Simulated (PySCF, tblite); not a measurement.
**C7H15BN2: geometry, infrared bands and NMR shifts**

Aim: predict the infrared bands and NMR shifts of C7H15BN2 (`C[C@H]1C[C@@H](N2BNCC2)C1`).

Computed with tblite 0.8.0 and PySCF 2.14.0, with density-fitted response routines of our own, on a single molecule in the gas phase. Atoms are numbered from 0 throughout.

**1. The molecule as given**

25 atoms, charge 0, multiplicity 1; geometry from: force field or distance geometry start.

Bonds of the start (Å): C0–C1 1.53, C1–C2 1.51, C2–C3 1.54, C3–N4 1.46, N4–B5 1.52, B5–N6 1.50, N6–C7 1.47, C7–C8 1.53, C3–C9 1.53, C9–C1 1.52, C8–N4 1.46, C0–H10 1.10, C0–H11 1.12, C0–H12 1.11, C1–H13 1.12, C2–H14 1.11, C2–H15 1.11, C3–H16 1.13, B5–H17 1.19, N6–H18 1.04, C7–H19 1.11, C7–H20 1.11, C8–H21 1.12, C8–H22 1.11, C9–H23 1.12, C9–H24 1.11.

**2. Geometry optimisation with GFN2-xTB**

Job settings and geometry (Å):

```
{"job": {"kind": "relax", "xc": "GFN2-xTB", "basis": "xTB"}, "charge": 0, "multiplicity": 1}
C      3.179900     0.324400    -0.232200
C      2.201800    -0.275300     0.781800
C      1.047000     0.631200     1.150600
C      0.054100    -0.374500     0.548800
N     -0.653700     0.144800    -0.620100
B     -1.507200    -0.950300    -1.249900
N     -2.990700    -0.748100    -1.117800
C     -3.053700     0.427900    -0.245300
C     -1.682000     1.115500    -0.240000
C      1.230500    -1.292300     0.194600
H      3.893500    -0.447200    -0.564200
H      2.621800     0.709900    -1.118000
H      3.726700     1.164700     0.247200
H      2.732200    -0.674800     1.689400
H      0.909600     0.755400     2.248300
H      1.047800     1.610000     0.620600
H     -0.616800    -0.822700     1.333300
H     -1.037200    -1.863100    -1.842400
H     -3.340500    -0.485700    -2.058800
H     -3.849600     1.125500    -0.584500
H     -3.314900     0.098800     0.786400
H     -1.498900     1.591200     0.752100
H     -1.687300     1.945800    -0.980700
H      1.357900    -1.445700    -0.906100
H      1.218900    -2.241200     0.763000
```

On the command line:

```console
OMP_NUM_THREADS=1 python probes_run.py task.json out
```

This one command runs all jobs of the session in turn.

The program printed:

```text
step      E/eV     max force
  0    -808.77009    3.207
  1    -809.13462    2.179
  2    -809.38077    1.091
  3    -809.45395    0.819
  4    -809.51193    0.731
  5    -809.56248    0.636
  6    -809.63780    0.778
  7    -809.69255    0.619
  8    -809.73561    0.474
  9    -809.76532    0.341
 10    -809.78967    0.436
 11    -809.81156    0.541
 12    -809.83018    0.473
 13    -809.84499    0.253
 14    -809.85398    0.223
 15    -809.86252    0.209
 16    -809.87240    0.231
 17    -809.87975    0.252
 18    -809.88697    0.247
 19    -809.89516    0.221
 20    -809.90430    0.411
 21    -809.91516    0.221
 22    -809.92767    0.255
 23    -809.94306    0.263
 24    -809.95595    0.318
 25    -809.97026    0.382
 26    -809.98310    0.353
 27    -809.99615    0.289
 28    -810.00914    0.282
 29    -810.02384    0.404
 30    -810.03934    0.503
 31    -810.05349    0.357
 32    -810.06160    0.439
 33    -810.07155    0.351
 34    -810.08320    0.289
 35    -810.10597    0.334
 36    -810.11497    0.243
 37    -810.12925    0.199
 38    -810.14635    0.277
 39    -810.15540    0.193
 40    -810.16517    0.202
 41    -810.17928    0.200
 42    -810.18563    0.218
 43    -810.19303    0.171
 44    -810.19871    0.166
 45    -810.20262    0.157
 46    -810.20570    0.152
 47    -810.20802    0.080
 48    -810.20956    0.061
 49    -810.21061    0.103
 50    -810.21145    0.081
 51    -810.21234    0.049
 52    -810.21302    0.047
 53    -810.21354    0.061
 54    -810.21436    0.073
 55    -810.21505    0.053
 56    -810.21558    0.048
 57    -810.21598    0.047
 58    -810.21642    0.051
 59    -810.21691    0.052
 60    -810.21736    0.044
 61    -810.21772    0.051
 62    -810.21805    0.050
 63    -810.21842    0.042
 64    -810.21883    0.042
 65    -810.21927    0.046
 66    -810.21970    0.045
 67    -810.22006    0.036
 68    -810.22036    0.035
 69    -810.22060    0.031
 70    -810.22083    0.033
 71    -810.22107    0.032
 72    -810.22132    0.034
 73    -810.22159    0.035
 74    -810.22188    0.039
 75    -810.22223    0.046
 76    -810.22264    0.044
 77    -810.22306    0.039
 78    -810.22346    0.039
 79    -810.22390    0.053
 80    -810.22445    0.057
 81    -810.22509    0.052
 82    -810.22569    0.050
 83    -810.22618    0.043
 84    -810.22656    0.056
 85    -810.22692    0.052
 86    -810.22725    0.034
 87    -810.22751    0.034
 88    -810.22772    0.041
 89    -810.22795    0.039
 90    -810.22825    0.041
 91    -810.22860    0.042
 92    -810.22898    0.048
 93    -810.22936    0.053
 94    -810.22976    0.039
 95    -810.23018    0.053
 96    -810.23070    0.049
 97    -810.23133    0.058
 98    -810.23214    0.072
 99    -810.23280    0.061
100    -810.23361    0.058
101    -810.23439    0.060
102    -810.23527    0.052
103    -810.23617    0.053
104    -810.23663    0.113
105    -810.23749    0.046
106    -810.23804    0.033
107    -810.23853    0.035
108    -810.23873    0.031
109    -810.23894    0.026
110    -810.23911    0.025
111    -810.23924    0.027
112    -810.23938    0.026
113    -810.23949    0.023
114    -810.23959    0.022
115    -810.23967    0.018
116    -810.23974    0.016
117    -810.23981    0.017
118    -810.23988    0.018
119    -810.23996    0.017
120    -810.24002    0.014
121    -810.24006    0.015
122    -810.24009    0.015
123    -810.24014    0.013
124    -810.24020    0.019
125    -810.24031    0.028
126    -810.24046    0.032
127    -810.24065    0.028
128    -810.24084    0.026
129    -810.24100    0.023
130    -810.24105    0.037
131    -810.24118    0.030
132    -810.24126    0.020
133    -810.24142    0.014
134    -810.24152    0.018
135    -810.24162    0.018
136    -810.24168    0.016
137    -810.24173    0.017
138    -810.24178    0.015
139    -810.24185    0.018
140    -810.24191    0.022
141    -810.24196    0.018
142    -810.24201    0.014
143    -810.24206    0.012
144    -810.24210    0.010
145    -810.24214    0.012
146    -810.24217    0.012
147    -810.24220    0.013
148    -810.24222    0.012
149    -810.24225    0.012
150    -810.24227    0.011
151    -810.24230    0.012
152    -810.24232    0.014
153    -810.24235    0.012
154    -810.24238    0.015
155    -810.24242    0.017
156    -810.24246    0.018
157    -810.24253    0.019
158    -810.24261    0.022
159    -810.24275    0.034
160    -810.24286    0.040
161    -810.24299    0.037
162    -810.24284    0.078
163    -810.24317    0.018
164    -810.24325    0.030
165    -810.24341    0.059
166    -810.24359    0.023
167    -810.24372    0.023
168    -810.24199    0.127
169    -810.24397    0.020
170    -810.24411    0.021
171    -810.24254    0.128
172    -810.24436    0.023
173    -810.24454    0.023
174    -810.24281    0.134
175    -810.24483    0.021
176    -810.24502    0.021
177    -810.24304    0.142
178    -810.24533    0.019
179    -810.24552    0.020
180    -810.24465    0.116
181    -810.24588    0.022
182    -810.24605    0.023
183    -810.24604    0.068
184    -810.24644    0.025
185    -810.24657    0.024
186    -810.24685    0.053
187    -810.24706    0.021
188    -810.24717    0.019
189    -810.24735    0.029
190    -810.24748    0.021
191    -810.24759    0.021
192    -810.24770    0.020
193    -810.24776    0.023
194    -810.24776    0.029
195    -810.24787    0.013
196    -810.24793    0.016
197    -810.24800    0.019
198    -810.24811    0.018
199    -810.24820    0.024
200    -810.24829    0.017
201    -810.24833    0.034
202    -810.24839    0.026
203    -810.24844    0.011
204    -810.24851    0.019
205    -810.24852    0.012
206    -810.24854    0.007
```

Relaxation path: (not every step is listed)

```tsv
step	energy from step 0 (eV)	largest force (eV/Å)
0	0.0000	3.2068
1	-0.3645	2.1793
2	-0.6107	1.0910
3	-0.6839	0.8192
4	-0.7418	0.7314
5	-0.7924	0.6363
6	-0.8677	0.7776
7	-0.9225	0.6194
8	-0.9655	0.4740
27	-1.2261	0.2888
46	-1.4356	0.1516
65	-1.4492	0.0462
84	-1.4565	0.0560
103	-1.4661	0.0531
122	-1.4700	0.0149
141	-1.4719	0.0183
160	-1.4728	0.0398
179	-1.4754	0.0198
198	-1.4780	0.0177
201	-1.4782	0.0341
202	-1.4783	0.0258
203	-1.4783	0.0114
204	-1.4784	0.0193
205	-1.4784	0.0115
206	-1.4785	0.0070
```

Distances of close pairs at the start and the end, largest changes first:

```tsv
bond	before (Å)	after (Å)	change (Å)
N4–B5	1.525	1.409	-0.116
B5–N6	1.503	1.402	-0.101
N6–H18	1.038	1.004	-0.034
C1–H13	1.125	1.092	-0.032
C9–H23	1.119	1.087	-0.032
C3–N4	1.462	1.430	-0.032
C3–H16	1.125	1.094	-0.031
C0–H11	1.116	1.087	-0.028
```

The next job starts from the end point, and lists it.

**3. Infrared spectrum with GFN2-xTB**

Job settings and geometry (Å):

```
{"job": {"kind": "ir", "xc": "GFN2-xTB", "basis": "xTB"}, "charge": 0, "multiplicity": 1}
C      3.247880    -0.231286    -0.547333
C      2.303002    -0.147147     0.637146
C      1.267467     0.990859     0.604436
C      0.143571    -0.032468     0.899672
N     -1.007209    -0.002523     0.050919
B     -1.118846    -0.144886    -1.346024
N     -2.464877     0.052895    -1.683672
C     -3.289493     0.317054    -0.525180
C     -2.290037     0.327296     0.646157
C      1.157183    -1.174980     0.671361
H      3.842657    -1.141432    -0.497210
H      2.684261    -0.236931    -1.477335
H      3.923397     0.622136    -0.557703
H      2.876788    -0.146806     1.566593
H      1.399619     1.785598     1.336339
H      1.154520     1.425799    -0.385959
H     -0.183068     0.015038     1.942907
H     -0.265273    -0.381489    -2.103060
H     -2.924601    -0.002096    -2.574307
H     -3.810135     1.279676    -0.616777
H     -4.051164    -0.463892    -0.392923
H     -2.563227    -0.409305     1.413376
H     -2.251338     1.313923     1.127343
H      1.000918    -1.662087    -0.287284
H      1.207068    -1.928799     1.454859
```

The program printed:

```text
mode    cm-1     km/mol
  1      16.9      0.75
  2      40.4      0.09
  3      88.7      1.23
  4     115.8      0.09
  5     208.1      0.48
  6     213.1      0.49
  7     310.3      8.07
  8     328.3      8.29
  9     357.7      1.31
 10     417.4     24.61
 11     420.6      9.95
 12     454.5     39.94
 13     562.6      0.52
 14     684.0      5.33
 15     699.2      2.62
 16     757.8     80.75
 17     830.7      0.48
 18     850.6      2.54
 19     867.5      0.27
 20     903.1      0.49
 21     933.5      1.16
 22     944.5      4.30
 23     957.7      1.91
 24     992.5      4.58
 25    1001.9      0.68
 26    1027.3      4.20
 27    1055.5      4.44
 28    1087.2      1.18
 29    1088.5     12.99
 30    1123.3      6.15
 31    1142.6      4.03
 32    1144.1      5.17
 33    1175.8      4.30
 34    1193.1     22.39
 35    1202.4     47.50
 36    1207.9      1.70
 37    1209.6     10.71
 38    1219.8      1.52
 39    1232.6      0.20
 40    1241.6      1.98
 41    1260.5      5.80
 42    1264.8     41.73
 43    1285.1     63.96
 44    1332.6     49.88
 45    1347.9     57.19
 46    1405.6     71.64
 47    1408.4     13.21
 48    1417.1    301.29
 49    1461.5      1.03
 50    1473.6      1.04
 51    1491.1     13.73
 52    1498.1      1.63
 53    1502.2      1.41
 54    1509.6      2.77
 55    2672.1    168.41
 56    2842.2      2.21
 57    2862.0    140.88
 58    2889.2     43.47
 59    2901.1    109.38
 60    2927.0     55.52
 61    2954.3     35.34
 62    2997.9     64.35
 63    3002.4     55.17
 64    3021.7      9.55
 65    3024.8     53.35
 66    3027.8     53.32
 67    3035.2     16.05
 68    3039.8     59.42
 69    3517.1      2.12
```

Which atoms move in the most intense modes:

```tsv
cm⁻¹	km/mol	atoms
758	80.8	H17 71 %, B5 26 %
1285	64.0	H21 20 %, H22 19 %, C8 17 %, C7 13 %
1406	71.6	N6 28 %, H18 12 %, B5 11 %, H20 11 %
1417	301.3	N4 38 %, B5 25 %
2672	168.4	H17 91 %
2862	140.9	H22 32 %, H20 23 %, H21 23 %, H19 13 %
2901	109.4	H21 27 %, H19 25 %, H22 24 %, H20 19 %
2998	64.3	H14 62 %, H24 30 %
```

**4. Shielding tensors: PBE0/pcSseg-1**

Settings changed since step 3:

```diff
@@ -1,2 +1,2 @@
-{"job": {"kind": "ir", "xc": "GFN2-xTB", "basis": "xTB"}, "charge": 0, "multiplicity": 1}
+{"job": {"kind": "nmr", "xc": "PBE0", "basis": "pcSseg-1"}, "charge": 0, "multiplicity": 1}
 C      3.247880    -0.231286    -0.547333
```

Method: GIAO PBE0/pcSseg-1 NMR shielding, non-relativistic, gas phase.

The program printed:

```text
coarse grid: 20112 points
cycle   1  E = -409.4940192652  dE =  1.428e+00  |g| = 5.191e-01  |ddm| = 4.427e+00
cycle   2  E = -409.4785845943  dE =  1.543e-02  |g| = 6.011e-01  |ddm| = 1.065e+00
cycle   3  E = -409.5647890526  dE = -8.620e-02  |g| = 5.863e-02  |ddm| = 6.075e-01
cycle   4  E = -409.5653544474  dE = -5.654e-04  |g| = 2.712e-02  |ddm| = 5.778e-02
cycle   5  E = -409.5655066392  dE = -1.522e-04  |g| = 6.665e-03  |ddm| = 2.138e-02
cycle   6  E = -409.5655155966  dE = -8.957e-06  |g| = 1.638e-03  |ddm| = 7.171e-03
final grid: 192232 points
cycle   7  E = -409.6236329399  dE = -7.170e-05  |g| = 1.126e-02  |ddm| = 4.714e-02
cycle   8  E = -409.6236188123  dE =  1.413e-05  |g| = 1.369e-02  |ddm| = 2.292e-02
cycle   9  E = -409.6236657205  dE = -4.691e-05  |g| = 7.402e-04  |ddm| = 1.259e-02
cycle  10  E = -409.6236658272  dE = -1.067e-07  |g| = 2.844e-04  |ddm| = 7.228e-04
cycle  11  E = -409.6236658436  dE = -1.648e-08  |g| = 5.654e-05  |ddm| = 2.175e-04
cycle  12  E = -409.6236658442  dE = -5.929e-10  |g| = 2.383e-05  |ddm| = 7.516e-05
converged SCF energy = -409.6236658442

GIAO shielding tensors (ppm)
atom      isotropic    diamagn.    paramagn.     s11        s22        s33       span
  0 C      162.017     245.218     -83.201    148.294    152.493    185.262     36.968
  1 C      164.168     255.985     -91.818    152.642    168.595    171.267     18.626
  2 C      142.292     250.272    -107.979    115.978    143.907    166.992     51.014
  3 C      138.789     243.352    -104.562    117.230    131.769    167.369     50.139
  4 N      150.575     324.923    -174.348     79.828    156.261    215.636    135.808
  5 B       77.798     198.379    -120.580     59.159     64.487    109.749     50.590
  6 N      180.898     324.735    -143.836    119.972    179.866    242.858    122.886
  7 C      138.687     247.058    -108.371    113.808    135.416    166.837     53.029
  8 C      131.598     243.560    -111.962     95.102    132.615    167.077     71.975
  9 C      144.858     250.150    -105.292    122.138    142.051    170.385     48.247
 10 H       30.504      27.729       2.775     26.283     27.642     37.585     11.302
 11 H       30.660      29.895       0.765     26.410     30.819     34.751      8.341
 12 H       30.524      27.816       2.708     26.287     27.687     37.598     11.311
 13 H       29.839      32.503      -2.664     25.331     28.975     35.212      9.881
 14 H       28.903      32.343      -3.439     25.619     27.363     33.728      8.109
 15 H       30.369      33.074      -2.705     27.522     30.636     32.950      5.428
 16 H       28.704      33.237      -4.532     23.741     30.489     31.884      8.143
 17 H       27.391      33.114      -5.723     25.383     27.768     29.023      3.640
 18 H       29.217      31.805      -2.589     22.190     27.134     38.326     16.136
 19 H       28.027      27.913       0.114     23.634     26.198     34.250     10.617
 20 H       27.990      27.737       0.253     23.373     26.232     34.365     10.992
 21 H       28.224      29.838      -1.614     23.776     27.230     33.666      9.890
 22 H       28.174      30.241      -2.066     23.444     27.461     33.617     10.173
 23 H       30.072      33.076      -3.004     27.440     30.298     32.479      5.038
 24 H       29.013      32.144      -3.131     25.720     27.164     34.155      8.435
```

It took 2.2 min on 1 thread of Arm Neoverse N1, shared host; peak memory 1.1 GiB.

Shifts follow as δ = σ(reference) − σ, with reference shieldings (ppm) from runs at the same level and on the same kind of geometry: 1H TMS 31.72, 13C TMS 186.9, 15N NH3 267.7, 11B BF3·OEt2 100.1. The references are single molecules in the gas phase, so shifts against H2O, NH3, PH3, H3PO4 or CFCl3 are not on the usual liquid scales and can be off by tens of ppm. Atoms listed in one row are averaged.

```tsv
atoms	environment	σ (ppm)	δ (ppm)	δ scaled to CDCl3
C8	sp3 CH2 bonded to N	131.6	55.3	52.1
C7	sp3 CH2 bonded to N	138.7	48.2	45.2
C3	sp3 CH bonded to N	138.8	48.1	45.1
C2, C9	sp3 CH2 in a ring	143.6	43.3	40.4
C0	methyl carbon	162.0	24.9	22.4
C1	sp3 CH in a ring	164.2	22.8	20.3
H17	hydrogen on a boron bonded to 2 N, in a 5-membered ring	27.39	4.33	–
H19, H20	hydrogen on an sp3 CH2 bonded to N	28.01	3.71	3.60
H21, H22	hydrogen on an sp3 CH2 bonded to N	28.20	3.52	3.42
H16	hydrogen on an sp3 CH bonded to N	28.70	3.01	2.95
H14, H24	hydrogen on an sp3 CH2 in a ring	28.96	2.76	2.71
H18	hydrogen on a nitrogen bonded to C, B, in a 5-membered ring	29.22	2.50	–
H13	hydrogen on an sp3 CH in a ring	29.84	1.88	1.88
H15, H23	hydrogen on an sp3 CH2 in a ring	30.22	1.50	1.52
H10, H11, H12	hydrogen on a methyl carbon	30.56	1.15	1.19
N4	nitrogen bonded to 2 C, B, in a 5-membered ring	150.6	117.2	–
N6	nitrogen bonded to C, B, H, in a 5-membered ring	180.9	86.8	–
B5	boron bonded to 2 N, H, in a 5-membered ring	77.8	22.3	–
```

The scaled column applies a straight-line fit of computed shieldings to shifts measured in CDCl3 (root-mean-square error 0.16 ppm for H, 1.9 ppm for C).

Charges from the same density, by scheme (e):

```tsv
atoms	Mulliken	IAO	Hirshfeld	ESP fit
C0	-0.19	-0.42	-0.12	-0.65
C1	-0.41	-0.10	-0.02	0.51
C2, C9	-0.04	-0.28	-0.08	-0.46
C3	-0.07	0.00	0.03	0.23
N4	-0.66	-0.27	-0.13	-0.05
B5	0.38	0.10	0.11	0.05
N6	-0.54	-0.42	-0.20	-0.50
C7	-0.03	-0.15	-0.02	0.12
C8	-0.02	-0.15	-0.02	-0.09
```

Mayer bond orders: C0–C1 1.04, C1–C2 0.99, C2–C3 1.01, C3–N4 0.90, N4–B5 1.13, B5–N6 1.19, N6–C7 0.97, C7–C8 1.06, C3–C9 1.02, C9–C1 0.99, C8–N4 0.96.

Ring of atoms C1, C2, C3, C9: NICS(0) -1.2, NICS(1) -0.8, NICS(1)zz 3.0 ppm (means of both faces).

Ring of atoms N4, B5, N6, C7, C8: NICS(0) -5.0, NICS(1) -1.6, NICS(1)zz -1.1 ppm (means of both faces).

The fields below are evaluated on a grid from the run's orbitals.

Frontier orbitals at PBE0/pcSseg-1, with the share of their density that lies nearest to each atom:

```tsv
orbital	energy (eV)	lies on
HOMO	-5.57	N4 38 %; N6 26 %
LUMO	1.41	H14, H16 about 12 % each; H13, H22, H24 about 9 % each
```

ELF in a plane through or near 13 of the atoms.

Values, 10 rows by 14 columns:
```
0.00 0.00 0.00 0.00 0.00 0.00 0.00 0.00 0.00 0.00 0.00 0.00 0.00 0.00
0.00 0.00 0.00 0.00 0.00 0.00 0.00 0.04 0.01 0.00 0.01 0.00 0.00 0.00
0.00 0.00 0.00 0.03 0.80 0.06 0.12 1.00 0.54 0.13 0.96 0.59 0.00 0.00
0.00 0.00 0.10 0.35 0.99 0.70 0.04 1.00 0.36 0.68 0.88 0.11 0.00 0.00
0.00 0.01 0.20 0.67 0.60 0.05 0.01 0.24 0.43 0.50 0.85 0.39 0.04 0.00
0.00 0.00 0.02 0.13 0.28 0.52 0.47 0.84 0.23 0.63 0.58 0.59 0.05 0.00
0.00 0.00 0.01 0.98 0.99 0.11 0.44 0.72 0.20 0.29 0.31 0.02 0.00 0.00
0.00 0.00 0.00 0.56 0.56 0.01 0.69 1.00 0.01 0.19 0.07 0.00 0.00 0.00
0.00 0.00 0.00 0.00 0.00 0.00 0.02 0.15 0.00 0.00 0.00 0.00 0.00 0.00
0.00 0.00 0.00 0.00 0.00 0.00 0.00 0.00 0.00 0.00 0.00 0.00 0.00 0.00
```
The map spans 13.2 Å across and 9.7 Å up, centred on the molecule. Atoms in the plane (x, y in Å): C0 (-3.2, 0.9), C1 (-2.4, -0.4), C3 (-0.2, -0.9), N4 (1.0, -0.2), B5 (1.2, 1.2), N6 (2.6, 1.4), C7 (3.3, 0.1), C8 (2.2, -0.9), H11 (-2.5, 1.7), H13 (-3.0, -1.3), H16 (0.0, -2.0), H17 (0.5, 2.1), H18 (3.2, 2.2).

log10 of the density (e/Å³) in the same plane.

Values, 10 rows by 14 columns:
```
-4.0 -4.0 -4.0 -4.0 -4.0 -4.0 -4.0 -4.0 -4.0 -4.0 -4.0 -4.0 -4.0 -4.0
-4.0 -4.0 -4.0 -3.8 -3.5 -3.7 -3.3 -2.7 -2.8 -3.1 -2.8 -3.5 -4.0 -4.0
-4.0 -4.0 -3.0 -2.2 -1.6 -2.2 -2.1 -0.9 -1.2 -1.3 -0.6 -1.8 -4.0 -4.0
-4.0 -3.0 -1.8 -0.7  0.1 -1.1 -1.7 -0.1 -0.1  0.3  0.3 -1.4 -3.0 -4.0
-4.0 -2.7 -1.3  0.1  0.2 -1.1 -1.5 -0.7  0.1  0.0  0.2 -0.6 -2.0 -3.7
-4.0 -3.3 -2.1 -0.9  0.5  0.0 -0.2  0.1  0.6  0.0  0.2 -0.3 -1.9 -3.5
-4.0 -4.0 -2.7 -0.8  0.1 -0.7 -0.1  0.1 -0.6  0.3 -0.6 -1.8 -2.8 -4.0
-4.0 -4.0 -3.3 -1.9 -1.6 -2.0 -1.1 -0.5 -1.6 -1.1 -1.7 -2.9 -4.0 -4.0
-4.0 -4.0 -4.0 -3.7 -3.5 -3.4 -2.6 -2.3 -2.8 -2.8 -3.1 -4.0 -4.0 -4.0
-4.0 -4.0 -4.0 -4.0 -4.0 -4.0 -4.0 -4.0 -4.0 -4.0 -4.0 -4.0 -4.0 -4.0
```
The map spans 13.2 Å across and 9.7 Å up, centred on the molecule. Atoms in the plane (x, y in Å): C0 (-3.2, 0.9), C1 (-2.4, -0.4), C3 (-0.2, -0.9), N4 (1.0, -0.2), B5 (1.2, 1.2), N6 (2.6, 1.4), C7 (3.3, 0.1), C8 (2.2, -0.9), H11 (-2.5, 1.7), H13 (-3.0, -1.3), H16 (0.0, -2.0), H17 (0.5, 2.1), H18 (3.2, 2.2).

On the surface of density 0.002 e/bohr³ the electrostatic potential runs from -0.79 V near N6 to 1.28 V near H18.

**5. What came out**

```
                                                               quantity                                                     value
                              strongest single infrared mode (GFN2-xTB)                                     1417 cm⁻¹, 301 km/mol
                                           zero-point energy (GFN2-xTB)                                            136.8 kcal/mol
13C shifts against TMS (PBE0/pcSseg-1, means over atoms taken as alike)                    55.3, 48.2, 48.1, 43.3, 24.9, 22.8 ppm
 1H shifts against TMS (PBE0/pcSseg-1, means over atoms taken as alike)  4.33, 3.71, 3.52, 3.01, 2.76, 2.50, 1.88, 1.50, 1.15 ppm
                                 15N shifts against NH3 (PBE0/pcSseg-1)                                           117.2, 86.8 ppm
                            11B shifts against BF3·OEt2 (PBE0/pcSseg-1)                                                  22.3 ppm
                                  surface potential, least and greatest                                        -0.79 V and 1.28 V
```

What this shows: The optimisation took 206 steps and gained 1.478 eV; among the close pairs (by a distance rule), N4–B5 changed most, from 1.525 to 1.409 Å. All 69 modes are real, so the xTB geometry is a minimum. The strongest single mode, at 1417 cm⁻¹, is spread over many atoms; the largest shares are those of N4, B5. Unscaled tight-binding wavenumbers are off by several per cent, some by more. Its intensities can rank the bands wrongly. At PBE0/pcSseg-1: Shielding is most anisotropic at N4 (span 136 ppm, paramagnetic term -174 ppm).
